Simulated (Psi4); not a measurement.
# CH4F2Si (SMILES C[SiH](F)F) at CAM-B3LYP/cc-pVDZ

Aim: the energy change on altering one bond length of CH4F2Si at CAM-B3LYP/cc-pVDZ, from 2 runs. 

The results are computed with Psi4 1.11.

2 further runs of the same task are left out: 2 set aside as unsound or not needed.

### 1 Starting point

The species is CH4F2Si (8 atoms), meant as a singlet with charge 0. As SMILES, `C[SiH](F)F`. The shape is that of a PBE0-D4/def2-TZVP optimisation.

Bond lengths: C1–Si2 1.840 Å, Si2–F3 1.591 Å, Si2–F4 1.591 Å, C1–H5 1.092 Å, C1–H6 1.093 Å, C1–H7 1.093 Å, Si2–H8 1.477 Å. Some angles: C1–Si2–F3 109.8°, C1–Si2–F4 109.8°, F3–Si2–F4 106.8°, C1–Si2–H8 114.8°, F3–Si2–H8 107.6°, F4–Si2–H8 107.6°, Si2–C1–H5 110.7°, Si2–C1–H6 110.6°, Si2–C1–H7 110.6°, H5–C1–H6 108.3°.

### 2 Energy and gradient at CAM-B3LYP/cc-pVDZ

ch4f2si.xyz

```xyz
8
CH4F2Si
C     -0.387100     0.881700    -0.174700
Si     0.329300    -0.775200     0.180600
F      1.916300    -0.678300     0.226700
F     -0.035400    -1.783900    -0.994000
H     -0.013400     1.269000    -1.125400
H     -0.122700     1.591000     0.613300
H     -1.476800     0.824400    -0.231400
H     -0.118100    -1.385700     1.449000
```

job.py

```python
import psi4

psi4.set_memory('2200 MB')
psi4.set_num_threads(1)
psi4.set_output_file('psi4.out', False)

with open('ch4f2si.xyz') as f:
    atoms = ''.join(f.readlines()[2:])
geom = psi4.geometry('0 1\n' + atoms + 'symmetry c1')

psi4.set_options({
    'basis': 'cc-pVDZ',
    'puream': True,
    'e_convergence': 1e-09,
    'd_convergence': 1e-08,
    'scf_type': 'pk',
    'dft_radial_points': 99,
    'dft_spherical_points': 590,
})

e, wfn = psi4.gradient('CAM-B3LYP', molecule=geom, return_wfn=True)
print('gradient / Eh bohr^-1')
print(e.np.round(6))
print(f'energy = {wfn.energy():.10f} Eh')
```

The run is started by

```bash
$ python job.py
```

psi4.out:

```text
[...]
  Running in c1 symmetry.
[...]
  Nuclear repulsion =  183.047944540804366
[...]
  Multiplicity = 1
[...]
  Nalpha       = 21
  Nbeta        = 21
[...]
    Number of basis functions: 80
[...]
   @RKS iter   1:  -529.55735049177667   -4.72966e-01   8.44615e-03 DIIS/ADIIS
[...]
   @RKS iter  10:  -529.75029353518369   -3.41061e-12   9.40713e-09 DIIS
[...]
    Orbital Energies [Eh]
    ---------------------
    Doubly Occupied:
       1A    -66.289646     2A    -24.763493     3A    -24.763486
       4A    -10.260707     5A     -5.430996     6A     -3.792919
       7A     -3.790373     8A     -3.786954     9A     -1.281480
      10A     -1.260999    11A     -0.803198    12A     -0.635524
      13A     -0.558046    14A     -0.546757    15A     -0.531382
      16A     -0.501955    17A     -0.486623    18A     -0.485981
      19A     -0.471152    20A     -0.458312    21A     -0.391138
[...]
  @RKS Final Energy:  -529.75029353518369
   => Energetics <=
    Nuclear Repulsion Energy =            183.0479445408043659
    One-Electron Energy =               -1097.8893712368274009
    Two-Electron Energy =                 421.6022930430913220
    DFT Exchange-Correlation Energy =     -36.5111598822518957
    Empirical Dispersion Energy =           0.0000000000000000
    VV10 Nonlocal Energy =                  0.0000000000000000
    Total Energy =                       -529.7502935351836868
[...]
 Multipole Moments:
 ------------------------------------------------------------------------------------
     Multipole            Electronic (a.u.)      Nuclear  (a.u.)        Total (a.u.)
 ------------------------------------------------------------------------------------
 L = 1.  Multiply by 2.5417464519 to convert [e a0] to [Debye]
 Dipole X            :          3.7533636           -4.2762117           -0.5228481
 Dipole Y            :         -5.1163883            5.7380870            0.6216988
 Dipole Z            :         -1.3670784            1.6399405            0.2728621
 Magnitude           :                                                    0.8569324
[...]
  -Total Gradient:
     Atom            X                  Y                   Z
    ------   -----------------  -----------------  -----------------
       1       -0.000622256495     0.001159200797    -0.000053396527
       2        0.023098976515    -0.016233938965    -0.022199627244
       3       -0.033030761708    -0.002102578908    -0.000860384440
       4        0.007572768147     0.020888160709     0.024516560146
       5       -0.001942393193    -0.001862488977     0.004791561837
       6       -0.001328560852    -0.003454958977    -0.004009979010
       7        0.005446072905     0.000380739133     0.000209570180
       8        0.000799632058     0.001171848733    -0.002334975649
[...]
```

On the terminal:

```text
gradient / Eh bohr^-1
[[-6.2200e-04  1.1590e-03 -5.3000e-05]
 [ 2.3099e-02 -1.6234e-02 -2.2200e-02]
 [-3.3031e-02 -2.1030e-03 -8.6000e-04]
 [ 7.5730e-03  2.0888e-02  2.4517e-02]
 [-1.9420e-03 -1.8620e-03  4.7920e-03]
 [-1.3290e-03 -3.4550e-03 -4.0100e-03]
 [ 5.4460e-03  3.8100e-04  2.1000e-04]
 [ 8.0000e-04  1.1720e-03 -2.3350e-03]]
energy = -529.7502935352 Eh
```

Run time: 64 s. Hardware: 1 thread of Intel Xeon Platinum 8259CL at 2.50GHz (Skylake/Cascade Lake), shared host; peak memory 1.3 GiB.

### 3 The distorted shape: a single-point energy at CAM-B3LYP/cc-pVDZ

ch4f2si.json

```json
{
  "schema_name": "qcschema_input",
  "schema_version": 1,
  "molecule": {
    "schema_name": "qcschema_molecule",
    "schema_version": 2,
    "symbols": ["C", "Si", "F", "F", "H", "H", "H", "H"],
    "geometry": [-1.13764347, 2.6054769, -0.53155728, 0.62228681, -1.46491569, 0.34128454, 3.62128217, -1.28180123, 0.42840091, -0.0668963, -3.37108243, -1.87838777, -0.43145282, 3.33736783, -2.32811991, -0.63799989, 3.94585964, 0.9575469, -3.19687803, 2.49719559, -0.63870475, -0.22317666, -2.61859349, 2.73821315],
    "molecular_charge": 0,
    "molecular_multiplicity": 1,
    "fix_symmetry": "c1"
  },
  "driver": "energy",
  "model": {
    "method": "cam-b3lyp",
    "basis": "cc-pVDZ"
  },
  "keywords": {
    "puream": true,
    "e_convergence": 1e-09,
    "d_convergence": 1e-08,
    "scf_type": "pk",
    "dft_radial_points": 99,
    "dft_spherical_points": 590
  }
}
```

The run is started by

```bash
$ psi4 --qcschema ch4f2si.json -n 1 --memory 2200MB
```

stdout:

```text
[...]
  Running in c1 symmetry.
[...]
  Nuclear repulsion =  171.564865420333319
[...]
  Multiplicity = 1
[...]
  Nalpha       = 21
  Nbeta        = 21
[...]
    Number of basis functions: 80
[...]
   @RKS iter   1:  -529.48466512500170   -7.57917e-01   8.49440e-03 DIIS/ADIIS
[...]
   @RKS iter  10:  -529.69670258425776   -1.05729e-11   8.09733e-09 DIIS
[...]
    Orbital Energies [Eh]
    ---------------------
    Doubly Occupied:
       1A    -66.320459     2A    -24.776735     3A    -24.776729
       4A    -10.277255     5A     -5.456284     6A     -3.818188
       7A     -3.815792     8A     -3.813011     9A     -1.293209
      10A     -1.272794    11A     -0.762412    12A     -0.648280
      13A     -0.566446    14A     -0.553014    15A     -0.537875
      16A     -0.504984    17A     -0.491946    18A     -0.469101
      19A     -0.465420    20A     -0.461043    21A     -0.348469
[...]
  @RKS Final Energy:  -529.69670258425776
   => Energetics <=
    Nuclear Repulsion Energy =            171.5648654203333194
    One-Electron Energy =               -1074.6040744667873241
    Two-Electron Energy =                 409.7543654207647137
    DFT Exchange-Correlation Energy =     -36.4118589585684589
    Empirical Dispersion Energy =           0.0000000000000000
    VV10 Nonlocal Energy =                  0.0000000000000000
    Total Energy =                       -529.6967025842577641
[...]
 Multipole Moments:
 ------------------------------------------------------------------------------------
     Multipole            Electronic (a.u.)      Nuclear  (a.u.)        Total (a.u.)
 ------------------------------------------------------------------------------------
 L = 1.  Multiply by 2.5417464519 to convert [e a0] to [Debye]
 Dipole X            :          4.3941455           -4.8064238           -0.4122783
 Dipole Y            :         -6.6227084            6.9643705            0.3416621
 Dipole Z            :         -1.0272409            1.3769796            0.3497386
 Magnitude           :                                                    0.6395495
[...]
```

The result, in JSON:

```text
{
 "driver": "energy",
 "model": {
  "method": "cam-b3lyp",
  "basis": "cc-pVDZ"
 },
 "success": true,
 "return_result": -529.6967025842578,
 "properties": {
  "calcinfo_nbasis": 80,
  "calcinfo_nmo": 80,
  "calcinfo_nalpha": 21,
  "calcinfo_nbeta": 21,
  "calcinfo_natom": 8,
  "nuclear_repulsion_energy": 171.56486542033332,
  "return_energy": -529.6967025842578,
  "scf_one_electron_energy": -1074.6040744667873,
  "scf_two_electron_energy": 409.7543654207647,
  "scf_xc_energy": -36.41185895856846,
  "scf_dipole_moment": [-0.41227834074526726, 0.3416620954053533, 0.34973861609706036],
  "scf_total_energy": -529.6967025842578,
  "scf_iterations": 10
 }
}
```

It took 28 s on 1 thread of Intel Xeon Platinum 8259CL at 2.50GHz (Skylake/Cascade Lake), shared host; peak memory 1.2 GiB.

### 4 What came out

Level: CAM-B3LYP/cc-pVDZ.

| quantity | value |
| --- | --- |
| first shape: total energy | -529.75029 Eh |
| first shape: dipole moment | 2.18 D |
| first shape: HOMO energy | -10.64 eV |
| first shape: LUMO energy | 2.71 eV |
| first shape: HOMO–LUMO gap | 13.36 eV |
| first shape: largest force on an atom | 1.847 eV/Å |
| distorted shape: total energy | -529.69670 Eh |
| distorted shape: dipole moment | 1.63 D |
| distorted shape: HOMO energy | -9.48 eV |
| distorted shape: LUMO energy | 1.19 eV |
| distorted shape: HOMO–LUMO gap | 10.67 eV |
| energy change with the C1–Si2 bond stretched from 1.840 to 2.392 Å | 1.458 eV |

**Reading.** With the C1–Si2 bond stretched from 1.840 to 2.392 Å the energy rises by 1.46 eV (141 kJ/mol). The first shape isn't relaxed at this level, so the change isn't measured from a minimum. The largest force (first shape) is 1.85 eV/Å: the shape isn't a stationary point for this species at this level.
